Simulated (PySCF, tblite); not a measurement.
# C2H12SeSi3: geometry, infrared bands and NMR shifts

Aim: predict the infrared bands and NMR shifts of C2H12SeSi3 (`[SiH3]CC[SiH2][Se][SiH3]`).

Computed with tblite 0.8.0 and PySCF 2.14.0, with density-fitted response routines of our own, on a single molecule in the gas phase. Atoms count from 0, in the outputs and in this text.

### 1 The starting structure

18 atoms, charge 0, multiplicity 1; geometry from: force field or distance geometry start.

Bonds of the start (Å): Si0–C1 1.87, C1–C2 1.50, C2–Si3 1.85, Si3–Se4 2.31, Se4–Si5 2.30, Si0–H6 1.46, Si0–H7 1.48, Si0–H8 1.48, C1–H9 1.12, C1–H10 1.13, C2–H11 1.12, C2–H12 1.11, Si3–H13 1.47, Si3–H14 1.45, Si5–H15 1.48, Si5–H16 1.46, Si5–H17 1.47.

### 2 Relaxing the molecule with GFN2-xTB

The job: settings as JSON, then the geometry in Å.

```
{"job": {"kind": "relax", "xc": "GFN2-xTB", "basis": "xTB"}, "charge": 0, "multiplicity": 1}
Si    -2.482900     1.530800    -0.379000
C     -1.701200    -0.133500    -0.012600
C     -0.490800    -0.247200    -0.889100
Si     0.426200    -1.835700    -0.673600
Se     1.994800    -1.393100     0.965200
Si     3.304700     0.266100     0.063000
H     -3.935100     1.445600    -0.494400
H     -2.035000     2.476600     0.671900
H     -1.926800     2.067200    -1.643100
H     -1.488600    -0.253100     1.083200
H     -2.437500    -0.960000    -0.237800
H     -0.833700    -0.225700    -1.950600
H      0.173000     0.613000    -0.645200
H     -0.437400    -2.940600    -0.224000
H      1.188200    -2.143200    -1.872200
H      4.487000     0.349700     0.950300
H      2.493800     1.476700     0.058100
H      3.692800    -0.087200    -1.311300
```

Started as:

```
$ OMP_NUM_THREADS=1 python probes_run.py task.json out
```

One launch serves the whole session: the jobs run in the order shown.

The program printed:

```text
step      E/eV     max force
  0    -511.57889    1.931
  1    -511.68340    0.552
  2    -511.71571    0.489
  3    -511.74409    0.483
  4    -511.75943    0.277
  5    -511.76868    0.246
  6    -511.77815    0.338
  7    -511.78827    0.317
  8    -511.79847    0.251
  9    -511.80755    0.242
 10    -511.81501    0.244
 11    -511.82078    0.217
 12    -511.82517    0.137
 13    -511.82876    0.142
 14    -511.83184    0.142
 15    -511.83434    0.121
 16    -511.83633    0.121
 17    -511.83802    0.106
 18    -511.83956    0.105
 19    -511.84115    0.129
 20    -511.84283    0.114
 21    -511.84461    0.103
 22    -511.84646    0.115
 23    -511.84820    0.119
 24    -511.84956    0.087
 25    -511.85055    0.077
 26    -511.85143    0.077
 27    -511.85229    0.079
 28    -511.85307    0.079
 29    -511.85372    0.061
 30    -511.85433    0.065
 31    -511.85505    0.079
 32    -511.85583    0.072
 33    -511.85651    0.060
 34    -511.85707    0.054
 35    -511.85761    0.071
 36    -511.85832    0.097
 37    -511.85922    0.103
 38    -511.86013    0.089
 39    -511.86093    0.079
 40    -511.86163    0.082
 41    -511.86224    0.076
 42    -511.86274    0.057
 43    -511.86318    0.056
 44    -511.86367    0.061
 45    -511.86430    0.079
 46    -511.86506    0.086
 47    -511.86577    0.068
 48    -511.86635    0.047
 49    -511.86694    0.077
 50    -511.86767    0.093
 51    -511.86845    0.073
 52    -511.86913    0.054
 53    -511.86971    0.055
 54    -511.87038    0.086
 55    -511.87143    0.115
 56    -511.87286    0.108
 57    -511.87418    0.108
 58    -511.87514    0.077
 59    -511.87579    0.095
 60    -511.87659    0.146
 61    -511.87777    0.106
 62    -511.88181    0.107
 63    -511.88325    0.109
 64    -511.88544    0.097
 65    -511.88699    0.076
 66    -511.88813    0.135
 67    -511.88996    0.123
 68    -511.89127    0.116
 69    -511.89411    0.151
 70    -511.89565    0.122
 71    -511.89744    0.094
 72    -511.89733    0.250
 73    -511.90136    0.112
 74    -511.90269    0.084
 75    -511.90373    0.187
 76    -511.90585    0.061
 77    -511.90731    0.055
 78    -511.91024    0.048
 79    -511.91071    0.050
 80    -511.91120    0.050
 81    -511.91173    0.051
 82    -511.91252    0.051
 83    -511.91312    0.055
 84    -511.91370    0.046
 85    -511.91411    0.054
 86    -511.91444    0.040
 87    -511.91475    0.036
 88    -511.91500    0.039
 89    -511.91537    0.053
 90    -511.91577    0.056
 91    -511.91619    0.056
 92    -511.91655    0.057
 93    -511.91684    0.041
 94    -511.91707    0.030
 95    -511.91731    0.042
 96    -511.91763    0.068
 97    -511.91811    0.093
 98    -511.91886    0.103
 99    -511.91981    0.084
100    -511.92063    0.052
101    -511.92108    0.047
102    -511.92138    0.047
103    -511.92182    0.061
104    -511.92257    0.073
105    -511.92365    0.085
106    -511.92461    0.065
107    -511.92479    0.086
108    -511.92541    0.038
109    -511.92560    0.032
110    -511.92632    0.031
111    -511.92691    0.032
112    -511.92761    0.032
113    -511.92793    0.034
114    -511.92812    0.028
115    -511.92828    0.028
116    -511.92851    0.030
117    -511.92880    0.030
118    -511.92914    0.032
119    -511.92946    0.034
120    -511.92976    0.037
121    -511.93001    0.036
122    -511.93033    0.038
123    -511.93076    0.044
124    -511.93147    0.039
125    -511.93185    0.045
126    -511.93218    0.031
127    -511.93239    0.028
128    -511.93263    0.030
129    -511.93291    0.046
130    -511.93322    0.084
131    -511.93364    0.080
132    -511.93424    0.044
133    -511.93463    0.030
134    -511.93488    0.027
135    -511.93504    0.032
136    -511.93521    0.033
137    -511.93543    0.040
138    -511.93568    0.046
139    -511.93584    0.033
140    -511.93593    0.021
141    -511.93602    0.016
142    -511.93612    0.014
143    -511.93619    0.015
144    -511.93625    0.016
145    -511.93631    0.015
146    -511.93636    0.014
147    -511.93641    0.013
148    -511.93644    0.012
149    -511.93647    0.015
150    -511.93651    0.017
151    -511.93657    0.016
152    -511.93664    0.016
153    -511.93671    0.019
154    -511.93676    0.017
155    -511.93680    0.017
156    -511.93686    0.017
157    -511.93693    0.016
158    -511.93702    0.019
159    -511.93712    0.028
160    -511.93723    0.037
161    -511.93737    0.037
162    -511.93756    0.023
163    -511.93777    0.025
164    -511.93793    0.028
165    -511.93810    0.036
166    -511.93832    0.034
167    -511.93864    0.036
168    -511.93904    0.043
169    -511.93946    0.064
170    -511.93983    0.067
171    -511.94016    0.052
172    -511.94039    0.031
173    -511.94063    0.040
174    -511.94083    0.035
175    -511.94102    0.026
176    -511.94112    0.029
177    -511.94121    0.022
178    -511.94128    0.021
179    -511.94132    0.021
180    -511.94141    0.018
181    -511.94148    0.019
182    -511.94157    0.026
183    -511.94167    0.026
184    -511.94181    0.022
185    -511.94198    0.028
186    -511.94216    0.031
187    -511.94231    0.028
188    -511.94246    0.030
189    -511.94262    0.036
190    -511.94284    0.039
191    -511.94314    0.050
192    -511.94351    0.049
193    -511.94385    0.030
194    -511.94409    0.026
195    -511.94424    0.025
196    -511.94440    0.035
197    -511.94459    0.037
198    -511.94477    0.025
199    -511.94489    0.023
200    -511.94496    0.022
201    -511.94503    0.026
202    -511.94510    0.026
203    -511.94524    0.020
204    -511.94528    0.017
205    -511.94533    0.022
206    -511.94537    0.015
207    -511.94542    0.011
208    -511.94544    0.009
```

Relaxation path: (not every step is listed)

```tsv
step	energy from step 0 (eV)	largest force (eV/Å)
0	0.0000	1.9312
1	-0.1045	0.5522
2	-0.1368	0.4886
3	-0.1652	0.4834
4	-0.1805	0.2770
5	-0.1898	0.2458
6	-0.1993	0.3377
7	-0.2094	0.3168
8	-0.2196	0.2506
27	-0.2734	0.0788
46	-0.2862	0.0859
65	-0.3081	0.0757
84	-0.3348	0.0459
103	-0.3429	0.0614
122	-0.3514	0.0376
141	-0.3571	0.0164
160	-0.3583	0.0372
179	-0.3624	0.0207
198	-0.3659	0.0254
203	-0.3664	0.0197
204	-0.3664	0.0171
205	-0.3664	0.0224
206	-0.3665	0.0150
207	-0.3665	0.0114
208	-0.3666	0.0092
```

Distances of close pairs at the start and the end, largest changes first:

```tsv
bond	before (Å)	after (Å)	change (Å)
C2–Si3	1.847	1.905	+0.058
C1–H10	1.130	1.092	-0.038
C1–H9	1.123	1.093	-0.029
C1–C2	1.499	1.528	+0.029
Si0–C1	1.875	1.901	+0.027
Si5–H15	1.481	1.454	-0.026
C2–H11	1.116	1.091	-0.025
C2–H12	1.114	1.093	-0.021
```

The end geometry stands in the next job.

### 3 Vibrational analysis with GFN2-xTB

The job: settings as JSON, then the geometry in Å.

```
{"job": {"kind": "ir", "xc": "GFN2-xTB", "basis": "xTB"}, "charge": 0, "multiplicity": 1}
Si    -2.266955     1.645137    -0.262376
C     -1.341810    -0.002793    -0.053111
C     -0.541379    -0.391936    -1.294977
Si     0.525419    -1.946611    -1.021779
Se     1.802976    -1.688488     0.871591
Si     2.840085     0.304999     0.495953
H     -3.017908     1.942096     0.956612
H     -1.288125     2.705874    -0.519225
H     -3.176088     1.541500    -1.406309
H     -0.665288     0.067100     0.803108
H     -2.046814    -0.801576     0.184237
H     -1.222626    -0.566618    -2.128739
H      0.102375     0.439966    -1.590842
H     -0.277041    -3.128239    -0.724538
H      1.434655    -2.164799    -2.147951
H      3.783232     0.429586     1.595786
H      1.848249     1.377953     0.506986
H      3.498283     0.243168    -0.805605
```

The program printed:

```text
mode    cm-1     km/mol
  1      21.5      1.97
  2      50.0      2.10
  3      55.7      0.19
  4      72.6      0.24
  5      96.3      0.47
  6     126.8      0.76
  7     131.7      0.09
  8     182.8      0.32
  9     260.4      2.27
 10     340.9     39.23
 11     362.8     22.70
 12     447.5     31.45
 13     509.9     44.32
 14     513.9     32.55
 15     529.4     24.04
 16     534.8     55.75
 17     573.5     11.60
 18     650.3    206.08
 19     704.2    174.75
 20     739.5    248.54
 21     745.6    322.28
 22     748.3     33.14
 23     757.8    175.55
 24     768.2    382.49
 25     779.7    350.70
 26     782.3    269.09
 27     791.9    221.12
 28     798.7    268.30
 29     827.5     13.39
 30    1059.5     36.09
 31    1069.9     30.12
 32    1192.9     43.94
 33    1263.4      0.50
 34    1308.4      3.88
 35    1474.6      1.95
 36    1480.1      0.46
 37    2244.4    214.76
 38    2247.2    268.17
 39    2256.7    260.13
 40    2272.5    298.78
 41    2278.8    219.60
 42    2285.2    220.07
 43    2295.8    328.09
 44    2340.3    202.64
 45    2945.1     10.72
 46    2952.5     71.17
 47    2976.8     32.33
 48    2980.5     23.57
```

Hardware: 1 thread of Arm Neoverse N1, shared host.

The strongest bands and the atoms that carry them (share of the mass-weighted mode):

```tsv
cm⁻¹	km/mol	atoms
746	322.3	H15 26 %, H17 23 %, H16 15 %, H13 10 %
768	382.5	C2 15 %, H8 15 %, C1 11 %
780	350.7	H6 34 %, H8 19 %, H16 18 %
782	269.1	H16 34 %, H17 30 %, H6 13 %, H7 11 %
799	268.3	H8 19 %, H6 19 %, Si0 19 %, H7 19 %
2247	268.2	H14 81 %, H7 13 %
2272	298.8	H16 92 %
2296	328.1	H13 86 %
```

### 4 Nuclear shieldings: PBE0/pcSseg-1

Settings changed since step 3:

```diff
@@ -1,2 +1,2 @@
-{"job": {"kind": "ir", "xc": "GFN2-xTB", "basis": "xTB"}, "charge": 0, "multiplicity": 1}
+{"job": {"kind": "nmr", "xc": "PBE0", "basis": "pcSseg-1"}, "charge": 0, "multiplicity": 1}
 Si    -2.266955     1.645137    -0.262376
```

Method: GIAO PBE0/pcSseg-1 NMR shielding, non-relativistic, gas phase.

The program printed:

```text
coarse grid: 66592 points
cycle   1  E = -3352.4063436249  dE = -9.117e-01  |g| = 7.250e-01  |ddm| = 3.842e+00
cycle   2  E = -3352.4021094776  dE =  4.234e-03  |g| = 4.979e-01  |ddm| = 7.702e-01
cycle   3  E = -3352.4429056667  dE = -4.080e-02  |g| = 1.639e-01  |ddm| = 5.449e-01
cycle   4  E = -3352.4499379631  dE = -7.032e-03  |g| = 2.841e-02  |ddm| = 1.710e-01
cycle   5  E = -3352.4500836732  dE = -1.457e-04  |g| = 5.461e-03  |ddm| = 3.197e-02
cycle   6  E = -3352.4500930597  dE = -9.387e-06  |g| = 1.871e-03  |ddm| = 9.520e-03
final grid: 135736 points
cycle   7  E = -3352.4500939377  dE =  2.673e-07  |g| = 2.333e-03  |ddm| = 5.092e-03
cycle   8  E = -3352.4500932947  dE =  6.430e-07  |g| = 2.948e-03  |ddm| = 5.896e-03
cycle   9  E = -3352.4500950353  dE = -1.741e-06  |g| = 9.848e-05  |ddm| = 3.310e-03
cycle  10  E = -3352.4500950379  dE = -2.630e-09  |g| = 1.100e-05  |ddm| = 1.096e-04
cycle  11  E = -3352.4500950380  dE = -3.092e-11  |g| = 5.228e-06  |ddm| = 1.935e-05
converged SCF energy = -3352.4500950380

GIAO shielding tensors (ppm)
atom      isotropic    diamagn.    paramagn.     s11        s22        s33       span
  0 Si     414.814     879.944    -465.130    383.999    391.216    469.228     85.229
  1 C      183.156     253.507     -70.351    174.322    181.849    193.298     18.976
  2 C      175.732     254.410     -78.678    166.007    172.620    188.569     22.562
  3 Si     369.634     879.668    -510.034    305.536    387.880    415.487    109.952
  4 Se    2448.523    3004.649    -556.126   2279.999   2466.751   2598.821    318.822
  5 Si     414.908     880.047    -465.139    379.833    406.627    458.263     78.430
  6 H       27.646      28.787      -1.141     23.940     25.225     33.773      9.833
  7 H       27.952      29.374      -1.422     24.256     27.050     32.551      8.295
  8 H       27.887      28.976      -1.089     24.371     25.992     33.298      8.927
  9 H       30.265      34.393      -4.128     23.034     30.857     36.905     13.871
 10 H       31.258      32.321      -1.063     25.862     29.852     38.061     12.199
 11 H       30.816      31.563      -0.747     25.203     29.481     37.763     12.560
 12 H       30.958      34.275      -3.318     26.907     30.167     35.799      8.892
 13 H       26.942      28.965      -2.023     22.255     24.957     33.614     11.359
 14 H       26.525      28.630      -2.105     21.467     24.935     33.172     11.705
 15 H       27.138      28.794      -1.656     22.682     24.459     34.272     11.590
 16 H       27.170      31.052      -3.882     21.787     26.910     32.813     11.026
 17 H       27.079      29.131      -2.052     23.046     24.352     33.839     10.792
```

Run time: 75 s. Hardware: 1 thread of Arm Neoverse N1, shared host; peak memory 0.88 GiB.

The references, computed at this level on geometries of the same kind, shield at (ppm): ¹H TMS 31.72, ¹³C TMS 186.9, ²⁹Si TMS 349.2, ⁷⁷Se Me2Se 1758. Their shielding less the atom's gives the shift. The references are single molecules in the gas phase. Atoms listed in one row are averaged.

```tsv
atoms	environment	σ (ppm)	δ (ppm)
C2	sp3 CH2 bonded to Si	175.7	11.2
C1	sp3 CH2 bonded to Si	183.2	3.8
H13, H14	hydrogen on a silicon bonded to C, Se	26.73	4.98
H15, H16, H17	hydrogen on a silicon bonded to Se	27.13	4.59
H6, H7, H8	hydrogen on a silicon bonded to C	27.83	3.89
H9, H10	hydrogen on an sp3 CH2 bonded to Si	30.76	0.96
H11, H12	hydrogen on an sp3 CH2 bonded to Si	30.89	0.83
Si3	silicon bonded to C, Se, 2 H	369.6	-20.5
Si0	silicon bonded to C, 3 H	414.8	-65.7
Si5	silicon bonded to Se, 3 H	414.9	-65.7
Se4	selenium bonded to 2 Si	2449	-690
```

Charges from the same density, by scheme (e):

```tsv
atoms	Mulliken	IAO	Hirshfeld	ESP fit
Si0	0.51	0.60	0.31	0.37
C1	-0.54	-0.53	-0.16	-0.22
C2	-0.56	-0.53	-0.15	-0.18
Si3	0.66	0.64	0.31	0.26
Se4	-0.63	-0.35	-0.14	-0.29
Si5	0.49	0.49	0.28	0.25
```

Mayer bond orders: Si0–C1 0.92, C1–C2 1.02, C2–Si3 0.91, Si3–Se4 0.92, Se4–Si5 0.94.

### 5 What came out

```
                                                              quantity                             value
                             strongest single infrared mode (GFN2-xTB)              768 cm⁻¹, 382 km/mol
                                          zero-point energy (GFN2-xTB)                     75.5 kcal/mol
                                ¹³C shifts against TMS (PBE0/pcSseg-1)                     11.2, 3.8 ppm
¹H shifts against TMS (PBE0/pcSseg-1, means over atoms taken as alike)  4.98, 4.59, 3.89, 0.96, 0.83 ppm
                               ²⁹Si shifts against TMS (PBE0/pcSseg-1)           -20.5, -65.7, -65.7 ppm
                             ⁷⁷Se shifts against Me2Se (PBE0/pcSseg-1)                          -690 ppm
```

In words: The optimisation took 208 steps and gained 0.367 eV; among the close pairs (by a distance rule), C2–Si3 changed most, from 1.847 to 1.905 Å. All 48 modes are real, so the xTB geometry is a minimum. The strongest single mode, at 768 cm⁻¹, has its largest shares on C2, H8 and C1 (the list is cut at 3 atoms). GFN2-xTB is a fitted tight-binding method: band positions and strengths are rough. Its intensities can rank the bands wrongly. At PBE0/pcSseg-1: The largest span, 319 ppm, is at Se4, where the paramagnetic term is -556 ppm. Spin-orbit coupling is left out, which matters for shieldings and couplings at and beside the heavy atoms.
